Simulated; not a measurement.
**Fm²⁺ in [Xe] 4f14 5d10 5f12 6s1.75 6p6 6d0.25: an all-electron calculation**

Aim: the levels, the sizes of the orbitals and the parts of the energy of the fermium ion Fm2+.

Method: Dirac Kohn-Sham, SOGGA, spin-unpolarised, spherical densities, finite nucleus; open shells fill j = l - 1/2 first. Code: a radial shooting solver on a logarithmic mesh, Libxc functionals.

## Step 1: The system

```
element            : fermium (Z = 100)
charge             : +2
electrons          : 98
configuration      : [Xe] 4f14 5d10 5f12 6s1.75 6p6 6d0.25
nuclear rms radius : 5.8852 fm
```

In the logs a row gives level, spin channel, occupation and eigenvalue; Etot, Ekin, Encl (electron-nucleus), Eh (Hartree) and Exc are energies, all in hartree; err is the last residual, it the number of iterations.

## Step 2: The run

Input:

```text
Z 100
configuration [Xe] 4f14 5d10 5f12 6s1.75 6p6 6d0.25 7s0 7p0
relativity Dirac
functional sogga,pbe
spin unpolarised
j_filling energy
nucleus finite rms 5.8852 fm
c 137.035999084
```

Log:

```text
1s1/2   1   2.0000       -5222.38371747
2s1/2   1   2.0000       -1008.13985632
2p1/2   1   2.0000        -976.63788629
2p3/2   1   4.0000        -761.90245314
3s1/2   1   2.0000        -261.42226772
3p1/2   1   2.0000        -246.64306993
3p3/2   1   4.0000        -196.09743614
3d3/2   1   4.0000        -172.75586905
3d5/2   1   6.0000        -163.03963970
4s1/2   1   2.0000         -70.05300544
4p1/2   1   2.0000         -63.14569621
4p3/2   1   4.0000         -49.42189623
4d3/2   1   4.0000         -38.49102829
4d5/2   1   6.0000         -36.05389889
4f5/2   1   6.0000         -21.64375675
4f7/2   1   8.0000         -20.96686053
5s1/2   1   2.0000         -16.48796448
5p1/2   1   2.0000         -13.62578006
5p3/2   1   4.0000         -10.06732709
5d3/2   1   4.0000          -5.87282990
5d5/2   1   6.0000          -5.34703342
5f5/2   1   6.0000          -0.78601283
5f7/2   1   6.0000          -0.71323041
6s1/2   1   1.7500          -2.75624203
6p1/2   1   2.0000          -1.90490908
6p3/2   1   4.0000          -1.35850569
6d3/2   1   0.2500          -0.50708824
6d5/2   1   0.0000          -0.47638519
7s1/2   1   0.0000          -0.58061434
7p1/2   1   0.0000          -0.42038951
7p3/2   1   0.0000          -0.35733299
Etot -34871.01574395711
Ekin 44871.49658338925
Encl -91994.54933487905
Eh 12803.559421850954
Exc -551.5224143182672
err 1.9897228367238403e-08
it 15
```

## Step 3: Shells

From the orbitals of this run (lengths in bohr):

| level | occupation | energy (eV) | <r> | outermost maximum (interpolated) | 90 % within | nodes |
| --- | --- | --- | --- | --- | --- | --- |
| 1s1/2 | 2 | -142108 | 0.01201 | 0.00692 | 0.0225 | 0 |
| 2s1/2 | 2 | -27433 | 0.04949 | 0.0426 | 0.0789 | 1 |
| 2p1/2 | 2 | -26576 | 0.03951 | 0.0295 | 0.0677 | 0 |
| 2p3/2 | 4 | -20732 | 0.05089 | 0.0396 | 0.0828 | 0 |
| 3s1/2 | 2 | -7113.7 | 0.1294 | 0.121 | 0.192 | 2 |
| 3p1/2 | 2 | -6711.5 | 0.1209 | 0.111 | 0.184 | 1 |
| 3p3/2 | 4 | -5336.1 | 0.1412 | 0.131 | 0.212 | 1 |
| 3d3/2 | 4 | -4700.9 | 0.1211 | 0.0998 | 0.188 | 0 |
| 3d5/2 | 6 | -4436.5 | 0.1270 | 0.105 | 0.196 | 0 |
| 4s1/2 | 2 | -1906.2 | 0.2793 | 0.268 | 0.400 | 3 |
| 4p1/2 | 2 | -1718.3 | 0.2760 | 0.263 | 0.400 | 2 |
| 4p3/2 | 4 | -1344.8 | 0.3148 | 0.300 | 0.454 | 2 |
| 4d3/2 | 4 | -1047.4 | 0.3085 | 0.286 | 0.456 | 1 |
| 4d5/2 | 6 | -981.08 | 0.3196 | 0.297 | 0.471 | 1 |
| 4f5/2 | 6 | -588.96 | 0.3023 | 0.248 | 0.464 | 0 |
| 4f7/2 | 8 | -570.54 | 0.3076 | 0.252 | 0.472 | 0 |
| 5s1/2 | 2 | -448.66 | 0.5676 | 0.544 | 0.800 | 4 |
| 5p1/2 | 2 | -370.78 | 0.5842 | 0.555 | 0.830 | 3 |
| 5p3/2 | 4 | -273.95 | 0.6660 | 0.629 | 0.946 | 3 |
| 5d3/2 | 4 | -159.81 | 0.7283 | 0.666 | 1.06 | 2 |
| 5d5/2 | 6 | -145.50 | 0.7563 | 0.689 | 1.10 | 2 |
| 6s1/2 | 1.75 | -75.001 | 1.254 | 1.14 | 1.79 | 5 |
| 6p1/2 | 2 | -51.835 | 1.395 | 1.24 | 2.02 | 4 |
| 6p3/2 | 4 | -36.967 | 1.667 | 1.46 | 2.42 | 4 |
| 5f5/2 | 6 | -21.388 | 1.086 | 0.818 | 1.75 | 1 |
| 5f7/2 | 6 | -19.408 | 1.127 | 0.836 | 1.82 | 1 |
| 7s1/2 | 0 | -15.799 | 3.216 | 2.87 | 4.61 | 6 |
| 6d3/2 | 0.25 | -13.799 | 2.538 | 2.02 | 3.89 | 3 |
| 6d5/2 | 0 | -12.963 | 2.681 | 2.13 | 4.10 | 3 |
| 7p1/2 | 0 | -11.439 | 3.841 | 3.43 | 5.52 | 5 |
| 7p3/2 | 0 | -9.724 | 4.412 | 3.99 | 6.30 | 5 |

The radial density on a logarithmic grid:

| r (bohr) | 4πr²ρ (e/bohr) |
| --- | --- |
| 0.000589 | 18.88 |
| 0.000944 | 34.08 |
| 0.00151 | 58.49 |
| 0.00243 | 93.31 |
| 0.00389 | 133.2 |
| 0.00623 | 161.0 |
| 0.00999 | 157.3 |
| 0.0160 | 141.4 |
| 0.0257 | 171.3 |
| 0.0412 | 194.9 |
| 0.0660 | 161.1 |
| 0.106 | 195.6 |
| 0.170 | 130.2 |
| 0.272 | 144.1 |
| 0.436 | 59.97 |
| 0.699 | 46.73 |
| 1.12 | 21.01 |
| 1.80 | 6.823 |
| 2.90 | 0.6818 |
| 4.66 | 0.02264 |

Radial Coulomb (F) and exchange (G) integrals, eV:

| integral | shells | value |
| --- | --- | --- |
| F0 | 6d3/2, 6d3/2 | 9.710 |
| F2 | 6d3/2, 6d3/2 | 5.075 |
| F4 | 6d3/2, 6d3/2 | 3.338 |
| F0 | 6d3/2, 5f7/2 | 12.146 |
| F2 | 6d3/2, 5f7/2 | 3.760 |
| F4 | 6d3/2, 5f7/2 | 1.961 |
| G1 | 6d3/2, 5f7/2 | 2.237 |
| G3 | 6d3/2, 5f7/2 | 1.619 |
| G5 | 6d3/2, 5f7/2 | 1.204 |
| F0 | 6d3/2, 5f5/2 | 12.203 |

X-ray form factor f at sin θ/λ (1/Å): 0.05: 97.03, 0.15: 90.33, 0.25: 80.75, 0.4: 67.44, 0.6: 54.67, 1: 39.25, 1.5: 27.99.

## Step 4: What came out

```
                        quantity                   value
                    total energy     -34871.0157 hartree
exchange-correlation share of it                  1.58 %
                            −T/E                  1.2868
          highest occupied level       6d3/2, -13.799 eV
    most extended occupied level  6d3/2, <r> = 2.54 bohr
 radius at density 0.001 e/bohr³               3.60 bohr
    maxima of the radial density                       4
```

The radial density shows 4 maxima for 6 occupied principal shells; where shells overlap, one shows as a shoulder or not at all. −T/E is 1.287: with relativity the kinetic term as defined here no longer equals −E. This is not the tabulated ground configuration, so its levels and sizes aren't those of the ground state, and no measured value stands beside it.

The run behind this took 0.17 s (wall time) on one thread (processor not recorded).
